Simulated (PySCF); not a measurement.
# B₂H₅NO: core binding energies at several levels of theory, part 3 of 3

PySCF 2.14.0. Atoms count from 0. The steps go on from the part before.

## Step 10: Core-electron binding energies: SCAN, non-relativistic

Job settings and geometry (Å):

```
{"job": {"kind": "xps", "x2c": false}, "charge": 0, "multiplicity": 1}
B     -1.771294     0.503793     0.348078
O     -0.667106    -0.269775     0.299680
B      0.581165     0.095804    -0.187730
N      1.620770    -0.821402    -0.074962
H     -1.743157     1.644931    -0.066617
H     -2.777963     0.020415     0.817214
H      0.759606     1.179946    -0.694891
H      2.557484    -0.630822    -0.399400
H      1.494722    -1.730995     0.351657
```

Method: delta-SCF UKS SCAN, pcX-2 on the ionised atom, pcseg-1 elsewhere, non-relativistic.

What it wrote:

```text
ground state, core basis on atom 0 (B), 112 functions
  cycle   1  E = -182.60282072  |g| = 6.63e-01
  cycle   2  E = -182.37718153  |g| = 1.25e+00
  cycle   3  E = -182.68538988  |g| = 1.50e-01
  cycle   4  E = -182.68979681  |g| = 5.37e-02
  cycle   5  E = -182.69036513  |g| = 2.08e-02
  cycle   6  E = -182.69047980  |g| = 3.06e-03
  cycle   7  E = -182.69048255  |g| = 5.89e-04
  cycle   8  E = -182.69048248  |g| = 2.11e-04
  E(ground) = -182.70011648 Eh
hole in B 1s of atom 0
  cycle   1  E = -175.06603771  |g| = 1.15e+00
  cycle   2  E = -173.06706890  |g| = 1.90e+00
  cycle   3  E = -175.15500110  |g| = 7.59e-01
  cycle   4  E = -175.42797508  |g| = 2.26e-01
  cycle   5  E = -175.44473932  |g| = 1.90e-01
  cycle   6  E = -175.45794816  |g| = 7.70e-02
  cycle   7  E = -175.46065895  |g| = 2.48e-02
  cycle   8  E = -175.46116072  |g| = 1.11e-02
  cycle   9  E = -175.46138217  |g| = 1.26e-02
  cycle  10  E = -175.46153093  |g| = 1.07e-02
  cycle  11  E = -175.46168060  |g| = 2.93e-03
  cycle  12  E = -175.46168674  |g| = 6.06e-04
  cycle  13  E = -175.46168654  |g| = 2.29e-04
  E(ion) = -175.47090520 Eh   <S^2> = 0.9311   hole on atom = 1.000   binding energy = 196.717 eV
ground state, core basis on atom 1 (O), 112 functions
  cycle   1  E = -182.72322082  |g| = 7.47e-02
  cycle   2  E = -182.72142480  |g| = 1.16e-01
  cycle   3  E = -182.72375171  |g| = 1.78e-02
  cycle   4  E = -182.72380421  |g| = 3.05e-03
  cycle   5  E = -182.72380572  |g| = 1.05e-03
  cycle   6  E = -182.72380683  |g| = 1.53e-04
  E(ground) = -182.72974097 Eh
hole in O 1s of atom 1
  cycle   1  E = -162.12353315  |g| = 2.22e+00
  cycle   2  E = -161.73246511  |g| = 2.16e+00
  cycle   3  E = -162.87303529  |g| = 4.34e-01
  cycle   4  E = -162.87717459  |g| = 3.51e-01
  cycle   5  E = -162.93754918  |g| = 4.93e-02
  cycle   6  E = -162.93865890  |g| = 8.45e-03
  cycle   7  E = -162.93869142  |g| = 2.47e-03
  cycle   8  E = -162.93869426  |g| = 7.27e-04
  cycle   9  E = -162.93869418  |g| = 2.23e-04
  E(ion) = -162.94470148 Eh   <S^2> = 0.7610   hole on atom = 1.000   binding energy = 538.378 eV
ground state, core basis on atom 2 (B), 112 functions
  cycle   1  E = -182.69030753  |g| = 1.07e-01
  cycle   2  E = -182.68553101  |g| = 1.90e-01
  cycle   3  E = -182.69217006  |g| = 1.34e-02
  cycle   4  E = -182.69219705  |g| = 7.68e-03
  cycle   5  E = -182.69220998  |g| = 1.87e-03
  cycle   6  E = -182.69221141  |g| = 3.27e-04
  E(ground) = -182.70183996 Eh
hole in B 1s of atom 2
  cycle   1  E = -175.06428268  |g| = 1.17e+00
  cycle   2  E = -173.16407469  |g| = 1.82e+00
  cycle   3  E = -175.14642082  |g| = 6.80e-01
  cycle   4  E = -175.37755843  |g| = 3.95e-01
  cycle   5  E = -175.44228508  |g| = 1.64e-01
  cycle   6  E = -175.45383978  |g| = 6.28e-02
  cycle   7  E = -175.45519093  |g| = 3.09e-02
  cycle   8  E = -175.45563177  |g| = 8.42e-03
  cycle   9  E = -175.45574123  |g| = 4.80e-03
  cycle  10  E = -175.45580248  |g| = 2.20e-03
  cycle  11  E = -175.45582268  |g| = 7.15e-04
  cycle  12  E = -175.45582294  |g| = 1.56e-04
  E(ion) = -175.46564927 Eh   <S^2> = 0.8073   hole on atom = 1.000   binding energy = 196.907 eV
ground state, core basis on atom 3 (N), 112 functions
  cycle   1  E = -182.70791355  |g| = 4.44e-02
  cycle   2  E = -182.70790353  |g| = 1.25e-02
  cycle   3  E = -182.70786724  |g| = 1.81e-02
  cycle   4  E = -182.70793403  |g| = 7.63e-04
  cycle   5  E = -182.70793294  |g| = 3.70e-04
  E(ground) = -182.71434509 Eh
hole in N 1s of atom 3
  cycle   1  E = -167.12655567  |g| = 1.85e+00
  cycle   2  E = -166.25935438  |g| = 2.10e+00
  cycle   3  E = -167.72560657  |g| = 4.60e-01
  cycle   4  E = -167.76293748  |g| = 3.62e-01
  cycle   5  E = -167.81149277  |g| = 8.99e-02
  cycle   6  E = -167.81453349  |g| = 1.50e-02
  cycle   7  E = -167.81465630  |g| = 4.93e-03
  cycle   8  E = -167.81467244  |g| = 1.86e-03
  cycle   9  E = -167.81467490  |g| = 6.98e-04
  cycle  10  E = -167.81467498  |g| = 1.30e-04
  E(ion) = -167.81984794 Eh   <S^2> = 0.7636   hole on atom = 1.000   binding energy = 405.300 eV
```

Run time: 13 s. Hardware: 1 thread of Arm Neoverse V1, shared host; peak memory 0.36 GiB.

Binding energies by hole, beside the orbital energy of the ground state; the difference holds orbital relaxation and, for a density functional, its self-interaction error:

```tsv
hole	stands for	environment	ΔSCF (eV)	−ε (eV)	⟨S²⟩
B1s on B0	B0	boron bonded to O, 2 H	196.72 (doubtful)	180.6	0.931
O1s on O1	O1	oxygen bonded to 2 B	538.38	516.6	0.761
B1s on B2	B2	boron bonded to N, O, H	196.91	180.7	0.807
N1s on N3	N3	nitrogen bonded to B, 2 H	405.30	385.9	0.764
```

Doubtful: the ion did not converge, its hole moved, or its ⟨S²⟩ is well above 0.75.

## Step 11: Summary of results

The summary covers parts 1 to 3.

| quantity | value |
| --- | --- |
| rotational constants (main isotopes) | 45.26, 4.39, 4.00 GHz |
| O1s binding energies, SCAN/pcX-2 | O1 538.76 eV |
| B1s binding energies, SCAN/pcX-2 (standing for 1 of 2 atoms) | B2 196.95 eV |
| N1s binding energies, SCAN/pcX-2 | N3 405.51 eV |
| B1s binding energies, B3LYP/pcX-2 | B2 197.27, B0 197.13 eV |
| O1s binding energies, B3LYP/pcX-2 | O1 538.50 eV |
| N1s binding energies, B3LYP/pcX-2 | N3 405.45 eV |
| B1s binding energies, PBE0/pcX-2 | B2 196.56, B0 196.44 eV |
| O1s binding energies, PBE0/pcX-2 | O1 538.01 eV |
| N1s binding energies, PBE0/pcX-2 | N3 404.95 eV |
| B1s binding energies, PBE/pcX-2 | B2 196.07, B0 195.85 eV |
| O1s binding energies, PBE/pcX-2 | O1 537.79 eV |
| N1s binding energies, PBE/pcX-2 | N3 404.68 eV |
| B1s binding energies, HF/pcX-2 (standing for 1 of 2 atoms) | B0 197.18 eV |
| O1s binding energies, HF/pcX-2 | O1 537.90 eV |
| N1s binding energies, HF/pcX-2 | N3 404.96 eV |
| O1s binding energies, SCAN/pcX-1 | O1 538.89 eV |
| B1s binding energies, SCAN/pcX-1 (standing for 1 of 2 atoms) | B2 196.99 eV |
| N1s binding energies, SCAN/pcX-1 | N3 405.53 eV |
| O1s binding energies, SCAN/def2-TZVP | O1 539.39 eV |
| B1s binding energies, SCAN/def2-TZVP (standing for 1 of 2 atoms) | B2 197.27 eV |
| N1s binding energies, SCAN/def2-TZVP | N3 406.00 eV |
| O1s binding energies, SCAN/pcX-2, non-relativistic | O1 538.38 eV |
| B1s binding energies, SCAN/pcX-2, non-relativistic (standing for 1 of 2 atoms) | B2 196.91 eV |
| N1s binding energies, SCAN/pcX-2, non-relativistic | N3 405.30 eV |

What this shows: Single values in the summary come from the first sound run of each kind (SCAN/pcX-2), which need not be the best level. The start of the PBE0/def2-SVP relaxation was shaken at random by about 0.01 Å, so part of the energy gained, and of the first lengths quoted, undoes that. Over 32 steps the energy fell by 0.308 eV; of the close pairs, O1–B2 changed most, 1.308 to 1.389 Å. At B3LYP/pcX-2: The B1s levels kept as sound span 0.14 eV, from B0 (boron bonded to O, 2 H) up to B2 (boron bonded to N, O, H). At PBE0/pcX-2: B2 (boron bonded to N, O, H) binds its B1s electron 0.11 eV more tightly than B0 (boron bonded to O, 2 H). At PBE/pcX-2: The B1s levels kept as sound span 0.22 eV, from B0 (boron bonded to O, 2 H) up to B2 (boron bonded to N, O, H).
